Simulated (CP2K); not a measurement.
# PBE0/TZV2P-MOLOPT-PBE0-GTH (core potential) run of CH5BN2 (SMILES B1NCN1)

What is the energy change on altering one bond length of CH5BN2 at PBE0/TZV2P-MOLOPT-PBE0-GTH (core potential)? 

Program for the calculation: CP2K 2026.2.

1 further run of the same task is left out (it didn't finish). Runs told in other sessions of the task aren't counted.

## 1. The system as given

CH5BN2: 9 atoms, total charge 0, spin state singlet. As SMILES, `B1NCN1`. The coordinates come from a PBE0-D4/def2-TZVP relaxation.

Bond lengths: B1–N2 1.430 Å, N2–C3 1.458 Å, B1–N4 1.430 Å, C3–N4 1.458 Å, B1–H5 1.191 Å, N2–H6 1.003 Å, C3–H7 1.097 Å, C3–H8 1.097 Å, N4–H9 1.003 Å. Some angles: B1–N2–C3 88.7°, N2–B1–N4 92.5°, N2–C3–N4 90.2°, B1–N4–C3 88.7°, B1–N2–H6 135.4°, C3–N2–H6 124.3°, N2–B1–H5 133.7°, N4–B1–H5 133.8°, N2–C3–H7 113.7°, N2–C3–H8 114.4°.

## 2. A single-point energy at PBE0/TZV2P-MOLOPT-PBE0-GTH (core potential)

Contents of job.inp:

```
&GLOBAL
    PROJECT job
    RUN_TYPE ENERGY
    PRINT_LEVEL MEDIUM
&END GLOBAL

&FORCE_EVAL
    METHOD QUICKSTEP
    &DFT
        BASIS_SET_FILE_NAME BASIS_MOLOPT_UZH
        BASIS_SET_FILE_NAME BASIS_ADMM_UZH
        POTENTIAL_FILE_NAME POTENTIAL_UZH
        CHARGE 0
        MULTIPLICITY 1
        ! Quickstep
        &QS
            METHOD GPW
            EPS_DEFAULT 1.0E-10
        &END QS
        &MGRID
            CUTOFF 400
            REL_CUTOFF 50
            NGRIDS 4
        &END MGRID
        &POISSON
            PERIODIC NONE
            POISSON_SOLVER MULTIPOLE
        &END POISSON
        ! SCF settings
        &SCF
            SCF_GUESS ATOMIC
            EPS_SCF 1.0E-06
            MAX_SCF 150
            ADDED_MOS 5
            &DIAGONALIZATION
                ALGORITHM STANDARD
            &END DIAGONALIZATION
            &MIXING
                METHOD DIRECT_P_MIXING
                ALPHA 0.4
            &END MIXING
        &END SCF
        &XC
            &XC_FUNCTIONAL
                &PBE
                    SCALE_X 0.75
                    SCALE_C 1.0
                &END PBE
            &END XC_FUNCTIONAL
            &HF
                FRACTION 0.25
                &SCREENING
                    EPS_SCHWARZ 1.0E-09
                    SCREEN_ON_INITIAL_P F
                &END SCREENING
                &INTERACTION_POTENTIAL
                    POTENTIAL_TYPE COULOMB
                &END INTERACTION_POTENTIAL
                &MEMORY
                    MAX_MEMORY 1050
                &END MEMORY
            &END HF
        &END XC
        &AUXILIARY_DENSITY_MATRIX_METHOD
            ADMM_TYPE ADMMS
            EXCH_CORRECTION_FUNC PBEX
        &END AUXILIARY_DENSITY_MATRIX_METHOD
        &PRINT
            &MOMENTS
                PERIODIC F
                REFERENCE COM
                MAX_MOMENT 1
            &END MOMENTS
            &MO ON
                ENERGIES T
                OCCUPATION_NUMBERS T
                NDIGITS 6
                &EACH
                    QS_SCF 0
                &END EACH
                ADD_LAST NUMERIC
            &END MO
            &HIRSHFELD OFF
            &END HIRSHFELD
        &END PRINT
    &END DFT
    &SUBSYS
        ! box in angstrom
        &CELL
            ABC [angstrom] 10.4 10.6 9.1
            PERIODIC NONE
        &END CELL
        &COORD
            B      4.678550     6.131400     3.943800
            N      5.980550     5.577700     3.737100
            C      5.646750     4.525200     4.690000
            N      4.325150     5.111400     4.881500
            H      4.107050     7.079500     3.503400
            H      6.903150     5.949600     3.606500
            H      5.636650     3.520500     4.250900
            H      6.263550     4.523500     5.596600
            H      3.496850     4.583200     5.085000
        &END COORD
        &KIND B
            BASIS_SET ORB TZV2P-MOLOPT-PBE0-GTH-q3
            BASIS_SET AUX_FIT admm-tzp-q3
            POTENTIAL GTH-PBE0-q3
        &END KIND
        &KIND N
            BASIS_SET ORB TZV2P-MOLOPT-PBE0-GTH-q5
            BASIS_SET AUX_FIT admm-tzp-q5
            POTENTIAL GTH-PBE0-q5
        &END KIND
        &KIND C
            BASIS_SET ORB TZV2P-MOLOPT-PBE0-GTH-q4
            BASIS_SET AUX_FIT admm-tzp-q4
            POTENTIAL GTH-PBE0-q4
        &END KIND
        &KIND H
            BASIS_SET ORB TZV2P-MOLOPT-PBE0-GTH-q1
            BASIS_SET AUX_FIT admm-tzp-q1
            POTENTIAL GTH-PBE0-q1
        &END KIND
    &END SUBSYS
&END FORCE_EVAL
```

The run is started by

```sh
$ OMP_NUM_THREADS=1 cp2k.psmp job.inp > job.out
```

The program printed:

```text
CP2K| version string:                                       CP2K version 2026.2
[...]
 GLOBAL| Method name                                                        CP2K
[...]
 GLOBAL| Run type                                                         ENERGY
[...]
 DFT| Spin restricted Kohn-Sham (RKS) calculation                            RKS
 DFT| Multiplicity                                                             1
[...]
 DFT| Charge                                                                   0
[...]
 FUNCTIONAL| PBE:
 QS| Method:                                                                 GPW
[...]
 QS| Density cutoff [a.u.]:                                                200.0
[...]
 QS| Relative density cutoff [a.u.]:                                        25.0
[...]
                             - Atoms:                                          9
[...]
                             - Spherical basis functions:                    186
[...]
 Number of electrons:                                                         22
[...]
     1 P_Mix/Diag. 0.40E+00    4.6     1.71073592       -28.9661419236 -2.90E+01
[...]
    15 DIIS/Diag.  0.93E-06    2.5     0.00000098       -31.3783107539 -1.61E-11
  *** SCF run converged in    15 steps ***
[...]
  Overlap energy of the core charge distribution:               0.00000197435871
  Self energy of the core charge distribution:                -76.28961790508403
  Core Hamiltonian energy:                                     23.47999353112598
  Hartree energy:                                              31.15376968732031
  Exchange-correlation energy:                                 -7.48712967381095
  Hartree-Fock Exchange energy:                                -2.23532836782967
  Total energy:                                               -31.37831075391966
[...]
                     Mulliken Population Analysis
 #  Atom  Element  Kind  Atomic population                           Net charge
       1     B        1          2.893149                              0.106851
       2     N        2          5.221447                             -0.221447
       3     C        3          3.912069                              0.087931
       4     N        2          5.220613                             -0.220613
       5     H        4          1.041486                             -0.041486
       6     H        4          0.908248                              0.091752
       7     H        4          0.947469                              0.052531
       8     H        4          0.947204                              0.052796
       9     H        4          0.908315                              0.091685
 # Total charge                             22.000000                 -0.000000
[...]
  Dipole moment [Debye]
    X=  0.6736864E+00 Y= -0.1119087E+01 Z=  0.5248053E+00  Total=      1.4077038
 ENERGY| Total FORCE_EVAL ( QS ) energy [hartree]            -31.378310753919656
[...]
```

Run time: 42 s. Hardware: 1 thread of Arm Neoverse V1, shared host; peak memory 0.97 GiB.

## 3. The distorted shape

Contents of molecule.xyz:

```xyz
9

B     -0.530020     1.707544    -0.072927
N      0.771980     1.153844    -0.279627
C      0.438180     0.101344     0.673273
N     -0.883420     0.687544     0.864773
H     -1.101520     2.655644    -0.513327
H      1.694580     1.525744    -0.410227
H      0.420000    -1.707100    -0.117100
H      1.054980     0.099644     1.579873
H     -1.711720     0.159344     1.068273
```

Contents of molecule.inp:

```
&GLOBAL
    PROJECT_NAME molecule
    RUN_TYPE ENERGY
    PRINT_LEVEL MEDIUM
&END GLOBAL

&FORCE_EVAL
    METHOD Quickstep
    &DFT
        BASIS_SET_FILE_NAME BASIS_MOLOPT_UZH
        BASIS_SET_FILE_NAME BASIS_ADMM_UZH
        POTENTIAL_FILE_NAME POTENTIAL_UZH
        ! Quickstep
        &QS
            METHOD GPW
            EPS_DEFAULT 1.0E-10
        &END QS
        &MGRID
            CUTOFF 400
            REL_CUTOFF 50
            NGRIDS 4
        &END MGRID
        &POISSON
            PERIODIC NONE
            POISSON_SOLVER MULTIPOLE
        &END POISSON
        &SCF
            SCF_GUESS ATOMIC
            EPS_SCF 1.0E-06
            MAX_SCF 80
            ADDED_MOS 3
            &DIAGONALIZATION
                ALGORITHM STANDARD
            &END DIAGONALIZATION
            &MIXING
                METHOD DIRECT_P_MIXING
                ALPHA 0.4
            &END MIXING
        &END SCF
        ! functional
        &XC
            &XC_FUNCTIONAL
                &PBE
                    SCALE_X 0.75
                    SCALE_C 1.0
                &END PBE
            &END XC_FUNCTIONAL
            &HF
                FRACTION 0.25
                &SCREENING
                    EPS_SCHWARZ 1.0E-09
                &END SCREENING
                &MEMORY
                    MAX_MEMORY 1050
                &END MEMORY
            &END HF
        &END XC
        &AUXILIARY_DENSITY_MATRIX_METHOD
            ADMM_TYPE ADMMS
            EXCH_CORRECTION_FUNC PBEX
        &END AUXILIARY_DENSITY_MATRIX_METHOD
        &PRINT
            &MOMENTS
                PERIODIC F
                REFERENCE COM
                MAX_MOMENT 1
            &END MOMENTS
            &MO ON
                ENERGIES T
                OCCUPATION_NUMBERS T
                NDIGITS 6
                &EACH
                    QS_SCF 0
                &END EACH
                ADD_LAST NUMERIC
            &END MO
            &HIRSHFELD OFF
            &END HIRSHFELD
        &END PRINT
    &END DFT
    ! atoms, cell and kinds
    &SUBSYS
        ! box in angstrom
        &CELL
            ABC 10.4 11.4 9.1
            PERIODIC NONE
        &END CELL
        &TOPOLOGY
            COORD_FILE_NAME molecule.xyz
            COORD_FILE_FORMAT XYZ
            &CENTER_COORDINATES
            &END CENTER_COORDINATES
        &END TOPOLOGY
        &KIND B
            BASIS_SET ORB TZV2P-MOLOPT-PBE0-GTH-q3
            BASIS_SET AUX_FIT admm-tzp-q3
            POTENTIAL GTH-PBE0-q3
        &END KIND
        &KIND N
            BASIS_SET ORB TZV2P-MOLOPT-PBE0-GTH-q5
            BASIS_SET AUX_FIT admm-tzp-q5
            POTENTIAL GTH-PBE0-q5
        &END KIND
        &KIND C
            BASIS_SET ORB TZV2P-MOLOPT-PBE0-GTH-q4
            BASIS_SET AUX_FIT admm-tzp-q4
            POTENTIAL GTH-PBE0-q4
        &END KIND
        &KIND H
            BASIS_SET ORB TZV2P-MOLOPT-PBE0-GTH-q1
            BASIS_SET AUX_FIT admm-tzp-q1
            POTENTIAL GTH-PBE0-q1
        &END KIND
    &END SUBSYS
&END FORCE_EVAL
```

The run is started by

```sh
$ OMP_NUM_THREADS=1 cp2k.psmp molecule.inp > molecule.out
```

The program printed, shortened:

```text
CP2K| version string:                                       CP2K version 2026.2
[...]
 GLOBAL| Method name                                                        CP2K
[...]
 GLOBAL| Run type                                                         ENERGY
[...]
 DFT| Spin restricted Kohn-Sham (RKS) calculation                            RKS
 DFT| Multiplicity                                                             1
[...]
 DFT| Charge                                                                   0
[...]
 FUNCTIONAL| PBE:
 QS| Method:                                                                 GPW
[...]
 QS| Density cutoff [a.u.]:                                                200.0
[...]
 QS| Relative density cutoff [a.u.]:                                        25.0
[...]
                             - Atoms:                                          9
[...]
                             - Spherical basis functions:                    186
[...]
 Number of electrons:                                                         22
[...]
     1 P_Mix/Diag. 0.40E+00    5.2     1.43444253       -28.9977938408 -2.90E+01
[...]
    18 DIIS/Diag.  0.53E-06    3.2     0.00000078       -31.2598284715 -3.94E-13
  *** SCF run converged in    18 steps ***
[...]
  Overlap energy of the core charge distribution:               0.00000167737669
  Self energy of the core charge distribution:                -76.28961790508403
  Core Hamiltonian energy:                                     23.05815662978711
  Hartree energy:                                              31.50429292176634
  Exchange-correlation energy:                                 -7.35132562905308
  Hartree-Fock Exchange energy:                                -2.18133616628095
  Total energy:                                               -31.25982847148791
[...]
                     Mulliken Population Analysis
 #  Atom  Element  Kind  Atomic population                           Net charge
       1     B        1          2.885774                              0.114226
       2     N        2          5.164652                             -0.164652
       3     C        3          3.991656                              0.008344
[...]
  Dipole moment [Debye]
    X=  0.3723387E+00 Y=  0.7285474E+00 Z=  0.7483390E+00  Total=      1.1087961
 ENERGY| Total FORCE_EVAL ( QS ) energy [hartree]            -31.259828471487914
[...]
```

Run time: 61 s. Hardware: 1 thread of Arm Neoverse V1, shared host; peak memory 1.1 GiB.

## 4. Summary of results

At PBE0/TZV2P-MOLOPT-PBE0-GTH (core potential):

| quantity | value |
| --- | --- |
| first shape: total energy | -31.37831 Eh |
| first shape: dipole moment | 1.41 D |
| first shape: HOMO energy | -6.95 eV |
| first shape: LUMO energy | 1.05 eV |
| first shape: HOMO–LUMO gap | 7.99 eV |
| distorted shape: total energy | -31.25983 Eh |
| distorted shape: dipole moment | 1.11 D |
| distorted shape: HOMO energy | -6.89 eV |
| distorted shape: LUMO energy | -1.35 eV |
| distorted shape: HOMO–LUMO gap | 5.54 eV |
| energy change with the C3–H7 bond stretched from 1.097 to 1.974 Å | 3.224 eV |

**Reading.** With the C3–H7 bond stretched from 1.097 to 1.974 Å the energy rises by 3.22 eV (74 kcal/mol). A restricted reference can't describe the breaking bond well at this length.
